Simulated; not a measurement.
# MoRh: the cost of one run

Program: an electronic-structure code. Level of theory: DFT PBE, scalar-relativistic, plane waves, PAW. These are calculated values, not measurements.

## (1) The starting structure

The structure is cubic, space group Fm-3m (No. 225). The conventional cell has a = 4.964 Å, b = 4.964 Å, c = 4.964 Å, α = 90.00°, β = 90.00°, γ = 90.00°. Around Mo (site symmetry m-3m) lie 6 Rh at 2.48 Å. Rh (site symmetry m-3m) has 6 Mo at 2.48 Å as nearest neighbours.

Structure file:

```
Mo Rh
1.0
     0.00000    2.48211    2.48211
     2.48211    0.00000    2.48211
     2.48211    2.48211    0.00000
Mo Rh
1 1
Direct
  0.50000 0.50000 0.50000
  0.00000 0.00000 0.00000
```

A structure generator made this guess: species swapped into a database cell of PbSe (Fm-3m, No. 225), with Rh on the Pb sites and Mo on the Se sites. The dimensions are guesses.

## (2) Probe: one point on a coarse mesh

Input file input.yaml:

```yaml
crystal:
  lattice:
    - [0.0, 2.48211388, 2.48211388]
    - [2.48211388, 0.0, 2.48211388]
    - [2.48211388, 2.48211388, 0.0]
  atoms:
    - { symbol: Mo, position: [0.5, 0.5, 0.5] }
    - { symbol: Rh, position: [0.0, 0.0, 0.0] }
basis:
  ecutwfc: 420
kpoints:
  mp_grid: { grid: [6, 6, 6] }
hamiltonian:
  xc: pbe
scf:
  occupations: { method: gaussian, width: 0.1 }
  lower_state_search: "off"
output:
  forces: true
  stress: true
  eigenvalues: true
```

The run is started by

```
$ dft run input.yaml --threads 1 --pin off --max-ram 2560MiB --backend cpu --events-out ev --progress --plain --runs-dir out
```

**Question.** How long does this run take on 1 thread of AMD EPYC (Zen 3), shared host, and how much memory does it need?

About 1.3 s, with a peak of 0.31 GiB.
